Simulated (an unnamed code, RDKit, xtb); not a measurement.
# Isomers of C5H8N2O, a sample narrowed down

Which of a sample of isomers of C5H8N2O is the most stable in the gas at 298.15 K, and what are its properties? The sample is small against all isomers, and the most stable one of this formula need not be in it.

The funnel: GFN2-xTB relaxations, single points with a density functional, relaxations at B3LYP-D3(BJ)/def2-SVP, harmonic vibrations (at GFN2-xTB), and a last energy at a higher level. All values are calculated.

## (1) Drawing up candidates

Isomers were taken from a list of plausible structures; this is a sample, not all of them. That gives 14 candidates.

```
label            SMILES     spin
 c019      Cn1ccc(CO)n1  singlet
 c046     CCOc1ncc[nH]1  singlet
 c067      N#CCCCC(N)=O  singlet
 c068      CN(C)c1cnoc1  singlet
 c081        COCn1cccn1  singlet
 c321  C[C@H](C#N)CNC=O  singlet
 c322     CCOc1cc[nH]n1  singlet
 c364      CCc1cc(N)on1  singlet
 c405        CCCc1ncon1  singlet
 c498  C[C@H](O)n1ccnc1  singlet
 c579     C=CC(=N)CNC=O  singlet
 c594     COCc1ncc[nH]1  singlet
 c801     OCCc1ncc[nH]1  singlet
 c957        CCCc1ncno1  singlet
```

Candidates are built by distance geometry, with a force field where one applies, in up to four conformers (letters a to d).

## (2) First filter: tight binding

All 32 starts are relaxed the same way. One of them, c081a (taken from a list of plausible isomers, embedded by distance geometry and MMFF94), in full:

start.xyz reads:

```xyz
16
c081a
C     -0.199156     1.323008    -2.092366
C      1.210618     0.615710    -0.281406
C     -0.352407    -0.909801     1.005919
C     -0.635400    -2.218236     0.993017
C      0.152379    -2.718442    -0.098043
N      0.598842    -0.664997     0.033779
N      0.878269    -1.709957    -0.670931
O      0.236022     1.548612    -0.727181
H     -0.882692     2.088409    -2.325636
H      0.618290     1.361577    -2.737074
H     -0.696939     0.397801    -2.148343
H      1.690304     1.016075     0.605763
H      1.987258     0.439788    -1.052230
H     -0.676995    -0.105082     1.671758
H     -1.331331    -2.773450     1.580804
H      0.187280    -3.735127    -0.466067
```

Command:

```sh
$ xtb start.xyz --gfn 2 --opt
```

The program printed (excerpt; [...] marks lines left out):

```text
* xtb version 6.7.1
[...]
          :  # basis functions                  40          :
[...]
          :  # electrons                        44          :
[...]
          :  Hamiltonian                  GFN2-xTB          :
[...]
          :  net charge                          0          :
          :  unpaired electrons                  0          :
[...]
   *** convergence criteria satisfied after 11 iterations ***
[...]
   *** GEOMETRY OPTIMIZATION CONVERGED AFTER 12 ITERATIONS ***
[...]
   *** convergence criteria satisfied after 3 iterations ***
[...]
         ::                     SUMMARY                     ::
         :::::::::::::::::::::::::::::::::::::::::::::::::::::
         :: total energy             -24.676398252498 Eh    ::
         :: gradient norm              0.000330483381 Eh/a0 ::
         :: HOMO-LUMO gap              4.836961138763 eV    ::
         ::.................................................::
         :: SCC energy               -24.978621529599 Eh    ::
         :: -> isotropic ES            0.025746806187 Eh    ::
         :: -> anisotropic ES          0.002764220212 Eh    ::
         :: -> anisotropic XC          0.014251074696 Eh    ::
         :: -> dispersion             -0.011189569500 Eh    ::
         :: repulsion energy           0.302223277100 Eh    ::
         :: add. restraining           0.000000000000 Eh    ::
         :: total charge               0.000000000000 e     ::
         :::::::::::::::::::::::::::::::::::::::::::::::::::::
[...]
        22        2.0000           -0.3932205             -10.7001 (HOMO)
        23                         -0.2154654              -5.8631 (LUMO)
[...]
     #   Z          covCN         q      C6AA      α(0)
     1   6          3.653     0.035    20.287     6.468
     2   6          3.645     0.129    18.790     6.230
     3   6          3.030    -0.009    28.220     8.714
     4   6          3.022    -0.071    29.735     8.945
     5   6          3.126     0.028    27.181     8.537
     6   7          3.045     0.058    20.228     6.680
     7   7          2.006    -0.234    26.923     7.696
     8   8          1.701    -0.304    19.070     5.896
     9   1          0.925     0.065     2.142     2.289
    10   1          0.924     0.039     2.456     2.451
    11   1          0.924     0.043     2.415     2.430
    12   1          0.924     0.063     2.164     2.301
    13   1          0.923     0.059     2.214     2.327
    14   1          0.926     0.039     2.459     2.452
[...]
molecular dipole:
                 x           y           z       tot (Debye)
 q only:        0.091       0.352      -0.112
   full:       -0.072       0.269       0.129       0.780
molecular quadrupole (traceless):
[...]
          | TOTAL ENERGY              -24.676398252498 Eh   |
          | GRADIENT NORM               0.000330483381 Eh/α |
          | HOMO-LUMO GAP               4.836961138763 eV   |
           -------------------------------------------------
[...]
```

## (3) Distinct minima at GFN2-xTB

32 of the 32 relaxations converged. 32 distinct structures remain, the lowest 22 here:

| label | start | SMILES after | spin | energy (kcal/mol) |
| --- | --- | --- | --- | --- |
| c046b | drawn | CCOc1ncc[nH]1 | singlet | 0.0 |
| c046a | drawn | CCOc1ncc[nH]1 | singlet | 0.9 |
| c498b | drawn | C[C@H](O)n1ccnc1 | singlet | 3.9 |
| c498a | drawn | C[C@H](O)n1ccnc1 | singlet | 4.7 |
| c801b | drawn | OCCc1ncc[nH]1 | singlet | 6.4 |
| c801c | drawn | OCCc1ncc[nH]1 | singlet | 7.9 |
| c801a | drawn | OCCc1ncc[nH]1 | singlet | 8.8 |
| c801d | drawn | OCCc1ncc[nH]1 | singlet | 9.3 |
| c594b | drawn | COCc1ncc[nH]1 | singlet | 11.5 |
| c594a | drawn | COCc1ncc[nH]1 | singlet | 12.1 |
| c322b | drawn | CCOc1cc[nH]n1 | singlet | 14.9 |
| c322a | drawn | CCOc1cc[nH]n1 | singlet | 15.5 |
| c019a | drawn | Cn1ccc(CO)n1 | singlet | 16.8 |
| c081a | drawn | COCn1cccn1 | singlet | 19.8 |
| c081c | drawn | COCn1cccn1 | singlet | 21.6 |
| c957a | drawn | CCCc1ncno1 | singlet | 23.2 |
| c081b | drawn | COCn1cccn1 | singlet | 24.0 |
| c405a | drawn | CCCc1ncon1 | singlet | 24.9 |
| c067a | drawn | N#CCCCC(N)=O | singlet | 26.7 |
| c067c | drawn | N#CCCCC(N)=O | singlet | 27.9 |
| c067b | drawn | N#CCCCC(N)=O | singlet | 27.9 |
| c067d | drawn | N#CCCCC(N)=O | singlet | 29.0 |

## (4) Screening with a density functional

A choice of the minima (the low ones first, few conformers of a pattern, up to a cap) and the lowest that fell apart get a single point at r2SCAN-D4/def2-SVP on the tight-binding geometry, and one at HF/STO-3G for comparison. The lowest singlets are also tried as triplets at the same geometry (label ending in t). Within 30 kcal/mol but not screened, among others: c801a, c801d, c081b, c067c, c067b, c067d. The first, c046b:

input.yaml reads:

```yaml
crystal:
  periodic: [false, false, false]
  atoms:
    - {symbol: C, position_ang: [-0.504500, -2.099128, -1.377187]}
    - {symbol: C, position_ang: [0.665620, -1.132435, -1.262128]}
    - {symbol: C, position_ang: [0.511084, -0.485497, 0.972155]}
    - {symbol: C, position_ang: [-0.910145, 0.658924, 2.058226]}
    - {symbol: C, position_ang: [0.023341, 0.271748, 2.964513]}
    - {symbol: N, position_ang: [-0.598363, 0.179839, 0.815523]}
    - {symbol: "N", position_ang: [0.944009, -0.471798, 2.257918]}
    - {symbol: O, position_ang: [1.231757, -1.128024, 0.045862]}
    - {symbol: H, position_ang: [-0.866312, -2.112207, -2.401133]}
    - {symbol: H, position_ang: [-1.307594, -1.775160, -0.720875]}
    - {symbol: H, position_ang: [-0.194885, -3.102897, -1.095787]}
    - {symbol: H, position_ang: [0.338915, -0.118238, -1.512305]}
    - {symbol: H, position_ang: [1.488792, -1.431578, -1.915155]}
    - {symbol: H, position_ang: [-1.792254, 1.248945, 2.200100]}
    - {symbol: H, position_ang: [0.120303, 0.445577, 4.015169]}
    - {symbol: H, position_ang: [1.776436, -0.912569, 2.609217]}
basis:
  gaussian: {orbitals: def2-SVP}
hamiltonian: {xc: {name: r2SCAN}, dispersion: d4}
scf: {lower_state_search: off}
```

Command:

```sh
$ dft run input.yaml --threads 4 --pin off --max-ram 7830MiB --events-out events.jsonl --progress --plain --runs-dir runs
```

The program printed (excerpt; [...] marks lines left out):

```text
Warning: RAYON_NUM_THREADS=4 ignored (pool sized by the plan → 4); use --threads N
Functional definition: r2SCAN
  name "r2SCAN"
[...]
1741 factors; their error is unknown
[...]
mean field -10328.72047921 eV, -379.5734765529 hartree, gradient 5.2e-6 eV, S^2 0.000000; 0 other end points of the search recorded, 0 dependent functions left out
reference -10328.72049081 eV, -379.5734769790 hartree; 30, 30 occupied and 122, 122 virtual orbitals, 1741 factors
Total energy: -10328.82204110 eV, -379.5772088832 hartree
Checks for a lower state left out: stability, starts, cluster_reference, orbital_swaps, neighbouring_geometries, increment
```

It took 1.7 s on 4 threads of Arm Neoverse V2, shared host; peak memory 0.21 GiB.

Relative energies in kcal/mol, each column from its lowest structure that stays in one piece:

```csv
label,SMILES,spin,GFN2-xTB,HF/STO-3G,r2SCAN-D4/def2-SVP
c067a,N#CCCCC(N)=O,singlet,26.7,14.9,0.0
c801b,OCCc1ncc[nH]1,singlet,6.4,11.5,3.9
c801c,OCCc1ncc[nH]1,singlet,7.9,12.9,6.2
c046b,CCOc1ncc[nH]1,singlet,0.0,4.5,7.5
c046a,CCOc1ncc[nH]1,singlet,0.9,4.1,7.7
c498a,C[C@H](O)n1ccnc1,singlet,4.7,13.2,9.9
c498b,C[C@H](O)n1ccnc1,singlet,3.9,14.0,11.2
c594a,COCc1ncc[nH]1,singlet,12.1,12.6,17.0
c594b,COCc1ncc[nH]1,singlet,11.5,12.7,17.0
c322a,CCOc1cc[nH]n1,singlet,15.5,14.7,21.1
c322b,CCOc1cc[nH]n1,singlet,14.9,15.5,21.5
c019a,Cn1ccc(CO)n1,singlet,16.8,23.2,22.5
c957a,CCCc1ncno1,singlet,23.2,0.0,28.5
c081a,COCn1cccn1,singlet,19.8,19.7,29.6
c405a,CCCc1ncon1,singlet,24.9,2.0,30.3
c081c,COCn1cccn1,singlet,21.6,21.9,31.5
c801bt,OCCc1ncc[nH]1,triplet,–,–,107.8
c067at,N#CCCCC(N)=O,triplet,–,–,123.4
```

Measured from c067a, GFN2-xTB misplaces c081c by 37 kcal/mol against r2SCAN-D4/def2-SVP, so minima dropped on its energies alone could hide the lowest isomer.

## (5) Relaxing the best candidates

5 candidates are relaxed at B3LYP-D3(BJ)/def2-SVP (chosen among the lowest in one piece, one conformer a pattern). The first, c067a:

input.yaml reads:

```yaml
crystal:
  periodic: [false, false, false]
  atoms:
    - {symbol: C, position_ang: [-0.902921, -2.692327, -0.773087]}
    - {symbol: C, position_ang: [-0.374778, -1.835344, -1.800047]}
    - {symbol: C, position_ang: [0.872116, -1.085149, -1.312597]}
    - {symbol: C, position_ang: [0.570817, -0.218494, -0.091621]}
    - {symbol: C, position_ang: [-0.368068, 0.932934, -0.423538]}
    - {symbol: "N", position_ang: [-1.303637, -3.362585, 0.063013]}
    - {symbol: "N", position_ang: [-0.717419, 1.672933, 0.653767]}
    - {symbol: O, position_ang: [-0.767124, 1.186940, -1.537175]}
    - {symbol: H, position_ang: [-1.143182, -1.111762, -2.085552]}
    - {symbol: H, position_ang: [-0.131403, -2.447066, -2.672909]}
    - {symbol: H, position_ang: [1.224834, -0.447001, -2.124240]}
    - {symbol: H, position_ang: [1.658500, -1.800979, -1.062864]}
    - {symbol: H, position_ang: [1.499335, 0.206761, 0.297513]}
    - {symbol: H, position_ang: [0.119983, -0.825249, 0.697930]}
    - {symbol: H, position_ang: [-0.411654, 1.448972, 1.583170]}
    - {symbol: H, position_ang: [-1.342986, 2.450920, 0.525441]}
basis:
  gaussian:
    orbitals: def2-SVP
hamiltonian:
  xc: {name: B3LYP}
  dispersion: d3bj
scf:
  lower_state_search: "off"
relax:
  f_tol: 0.006
```

Command:

```sh
$ dft run input.yaml --threads 4 --pin off --max-ram 7830MiB --events-out events.jsonl --progress --plain --runs-dir runs
```

The program printed (excerpt; [...] marks lines left out):

```text
Warning: RAYON_NUM_THREADS=4 ignored (pool sized by the plan → 4); use --threads N
[...]
Functional definition: B3LYP
  name "B3LYP"
[...]
1736 factors; integrals over basis functions are off by at most 2.8e-4 eV
[...]
mean field -10334.98354524 eV, -379.8036399841 hartree, gradient 5.6e-6 eV, S^2 0.000000; 0 other end points of the search recorded, 0 dependent functions left out
[...]
reference -10334.98381018 eV, -379.8036497206 hartree; 30, 30 occupied and 122, 122 virtual orbitals, 1736 factors
relax step   1: F+E_penalty+E_count = -10335.64111183 eV  Δ(F+E_penalty+E_count) = +0.000e0 eV  max|allowed force component| = 1.465e0 eV/Å  Δτ_max = 0.0000 Å  (16 SCF iters, accepted)
[...]
relax step   4: F+E_penalty+E_count = -10335.70221191 eV  Δ(F+E_penalty+E_count) = -6.372e-4 eV  max|allowed force component| = 7.622e-2 eV/Å  Δτ_max = 0.0161 Å  (23 SCF iters, accepted)
[...]
Atom 7 at    -0.696112     1.232525    -1.543956 Å, force     0.000019     0.000318     0.001610 eV/Å
Atom 8 at    -1.133449    -1.124236    -2.138666 Å, force     0.000227    -0.000027    -0.000090 eV/Å
Atom 9 at    -0.126025    -2.485355    -2.665502 Å, force    -0.000728     0.000102     0.000948 eV/Å
Atom 10 at     1.221402    -0.462990    -2.159250 Å, force    -0.000558     0.000225     0.000299 eV/Å
Atom 11 at     1.674655    -1.803873    -1.083287 Å, force    -0.000404     0.000160    -0.000048 eV/Å
Atom 12 at     1.569395     0.245081     0.238211 Å, force    -0.000041     0.000234     0.000730 eV/Å
Atom 13 at     0.229414    -0.790550     0.736453 Å, force     0.000908     0.000448    -0.000350 eV/Å
Atom 14 at    -0.509215     1.385971     1.622322 Å, force     0.000567    -0.000735     0.001967 eV/Å
Atom 15 at    -1.407231     2.419599     0.541780 Å, force    -0.000474     0.000509     0.000491 eV/Å
Dipole moment:     0.426598     0.510801     0.243523 e Å
Checks for a lower state left out: stability, starts, cluster_reference, orbital_swaps, neighbouring_geometries, increment
```

It took 29 s on 4 threads of Arm Neoverse V2, shared host; peak memory 0.42 GiB.

Energy change by step (eV): 0.0000, -0.0566, -0.0605, -0.0611, -0.0613, -0.0616, -0.0617, -0.0617, -0.0619, -0.0621, -0.0621, -0.0621, -0.0621, -0.0622.

After the run. Bond lengths: C1–C2 1.464 Å, C2–C3 1.541 Å, C3–C4 1.526 Å, C4–C5 1.529 Å, C1–N6 1.159 Å, C5–N7 1.362 Å, C5–O8 1.220 Å, C2–H9 1.101 Å, C2–H10 1.102 Å, C3–H11 1.100 Å, C3–H12 1.101 Å, C4–H13 1.104 Å, C4–H14 1.104 Å, N7–H15 1.011 Å, N7–H16 1.013 Å. Some angles: C1–C2–C3 112.7°, C2–C1–N6 177.4°, C2–C3–C4 113.6°, C3–C4–C5 112.7°, C4–C5–N7 114.9°, C4–C5–O8 122.6°, N7–C5–O8 122.5°, C1–C2–H9 108.8°, C1–C2–H10 108.5°, C3–C2–H9 109.2°.

## (6) After refinement

```
label     spin  r2SCAN-D4/def2-SVP (kcal/mol)  B3LYP-D3(BJ)/def2-SVP, relaxed (kcal/mol)  time
c067a  singlet                            0.0                                        0.0  29 s
c801b  singlet                            3.9                                        6.8  23 s
c046b  singlet                            7.5                                       11.0  18 s
c498a  singlet                            9.9                                       12.8  27 s
c594a  singlet                           17.0                                       19.6  12 s
```

c067a: Bond lengths: C1–C2 1.464 Å, C2–C3 1.541 Å, C3–C4 1.526 Å, C4–C5 1.529 Å, C1–N6 1.159 Å, C5–N7 1.362 Å, C5–O8 1.220 Å, C2–H9 1.101 Å, C2–H10 1.102 Å, C3–H11 1.100 Å, C3–H12 1.101 Å, C4–H13 1.104 Å, C4–H14 1.104 Å, N7–H15 1.011 Å, N7–H16 1.013 Å. Some angles: C1–C2–C3 112.7°, C2–C1–N6 177.4°, C2–C3–C4 113.6°, C3–C4–C5 112.7°, C4–C5–N7 114.9°, C4–C5–O8 122.6°, N7–C5–O8 122.5°, C1–C2–H9 108.8°, C1–C2–H10 108.5°, C3–C2–H9 109.2°.

c801b: Bond lengths: C1–C2 1.538 Å, C2–C3 1.497 Å, C4–C5 1.375 Å, C3–N6 1.322 Å, C4–N6 1.375 Å, C3–N7 1.366 Å, C5–N7 1.382 Å, C1–O8 1.398 Å, O8–H9 0.978 Å, C1–H10 1.103 Å, C1–H11 1.112 Å, C2–H12 1.104 Å, C2–H13 1.105 Å, C4–H14 1.088 Å, C5–H15 1.086 Å, N7–H16 1.012 Å. Some angles: C1–C2–C3 111.3°, C2–C1–O8 112.3°, C2–C3–N6 124.9°, C2–C3–N7 124.9°, N6–C3–N7 110.2°, C4–C5–N7 105.1°, C5–C4–N6 110.0°, C3–N6–C4 106.7°, C3–N7–C5 108.1°, C1–C2–H12 110.4°.

c046b: Bond lengths: C1–C2 1.519 Å, C4–C5 1.372 Å, C3–N6 1.310 Å, C4–N6 1.384 Å, C3–N7 1.363 Å, C5–N7 1.392 Å, C2–O8 1.436 Å, C3–O8 1.336 Å, C1–H9 1.102 Å, C1–H10 1.099 Å, C1–H11 1.101 Å, C2–H12 1.101 Å, C2–H13 1.100 Å, C4–H14 1.089 Å, C5–H15 1.086 Å, N7–H16 1.012 Å. Some angles: C1–C2–O8 112.2°, C4–C5–N7 105.0°, C5–C4–N6 110.7°, C3–N6–C4 105.1°, N6–C3–N7 112.5°, N6–C3–O8 128.4°, N7–C3–O8 119.1°, C3–N7–C5 106.7°, C2–O8–C3 116.3°, C1–C2–H12 110.8°.

c498a: Bond lengths: C1–C2 1.520 Å, C3–C4 1.378 Å, C2–N6 1.466 Å, C3–N6 1.381 Å, C5–N6 1.372 Å, C4–N7 1.373 Å, C5–N7 1.315 Å, C2–O8 1.399 Å, C1–H9 1.099 Å, C1–H10 1.100 Å, C1–H11 1.100 Å, C2–H12 1.107 Å, O8–H13 0.967 Å, C3–H14 1.087 Å, C4–H15 1.089 Å, C5–H16 1.089 Å. Some angles: C1–C2–N6 111.9°, C1–C2–O8 107.8°, N6–C2–O8 110.4°, C3–C4–N7 110.4°, C4–C3–N6 105.5°, C2–N6–C3 126.8°, C2–N6–C5 126.4°, C3–N6–C5 106.6°, N6–C5–N7 111.8°, C4–N7–C5 105.6°.

## (7) Harmonic analysis of the finalists

The lowest few in one piece go on as finalists (c498a, c594a drop out). In this search the thermal terms come from GFN2-xTB at its own nearest minimum. The first, c067a:

start.xyz reads:

```xyz
16
c067a
C     -0.959189    -2.689942    -0.756234
C     -0.375211    -1.848099    -1.801829
C      0.874689    -1.085858    -1.321904
C      0.619098    -0.196551    -0.108361
C     -0.343193     0.952182    -0.410691
N     -1.396200    -3.326577     0.108078
N     -0.760414     1.652177     0.680042
O     -0.696112     1.232525    -1.543956
H     -1.133449    -1.124236    -2.138666
H     -0.126025    -2.485355    -2.665502
H      1.221402    -0.462990    -2.159250
H      1.674655    -1.803873    -1.083287
H      1.569395     0.245081     0.238211
H      0.229414    -0.790550     0.736453
H     -0.509215     1.385971     1.622322
H     -1.407231     2.419599     0.541780
```

Command:

```sh
$ xtb start.xyz --gfn 2 --ohess tight
```

The program printed (excerpt; [...] marks lines left out):

```text
* xtb version 6.7.1
[...]
          :  # basis functions                  40          :
[...]
          :  # electrons                        44          :
[...]
          :  Hamiltonian                  GFN2-xTB          :
[...]
          :  net charge                          0          :
          :  unpaired electrons                  0          :
[...]
   *** convergence criteria satisfied after 12 iterations ***
[...]
   *** GEOMETRY OPTIMIZATION CONVERGED AFTER 7 ITERATIONS ***
[...]
   *** convergence criteria satisfied after 3 iterations ***
[...]
         ::                     SUMMARY                     ::
         :::::::::::::::::::::::::::::::::::::::::::::::::::::
         :: total energy             -24.665421672430 Eh    ::
         :: gradient norm              0.000221714523 Eh/a0 ::
         :: HOMO-LUMO gap              5.147679410891 eV    ::
         ::.................................................::
         :: SCC energy               -25.031283800066 Eh    ::
         :: -> isotropic ES            0.050236655366 Eh    ::
         :: -> anisotropic ES          0.002953577859 Eh    ::
         :: -> anisotropic XC          0.022253031782 Eh    ::
         :: -> dispersion             -0.010535213669 Eh    ::
         :: repulsion energy           0.365862127636 Eh    ::
         :: add. restraining           0.000000000000 Eh    ::
         :: total charge               0.000000000000 e     ::
         :::::::::::::::::::::::::::::::::::::::::::::::::::::
[...]
        22        2.0000           -0.4046024             -11.0098 (HOMO)
        23                         -0.2154287              -5.8621 (LUMO)
[...]
molecular dipole:
                 x           y           z       tot (Debye)
 q only:        0.622       0.587       0.610
   full:        0.811       0.850       0.574       3.324
molecular quadrupole (traceless):
[...]
          | TOTAL ENERGY              -24.665421672430 Eh   |
          | TOTAL ENTHALPY            -24.528871500640 Eh   |
          | TOTAL FREE ENERGY         -24.572533871516 Eh   |
          | GRADIENT NORM               0.000221706237 Eh/α |
[...]
```

## (8) Thermal terms of the finalists

As xtb prints them, at 298.15 K, with its own treatment of low modes:

```csv
label,SMILES,spin,lowest mode (cm⁻¹),zero-point (kcal/mol),G − E (kcal/mol)
c067a,N#CCCCC(N)=O,singlet,33,79.5,58.3
c801b,OCCc1ncc[nH]1,singlet,36,80.9,61.0
c046b,CCOc1ncc[nH]1,singlet,65,80.8,60.5
```

[end of part 1 of 2]
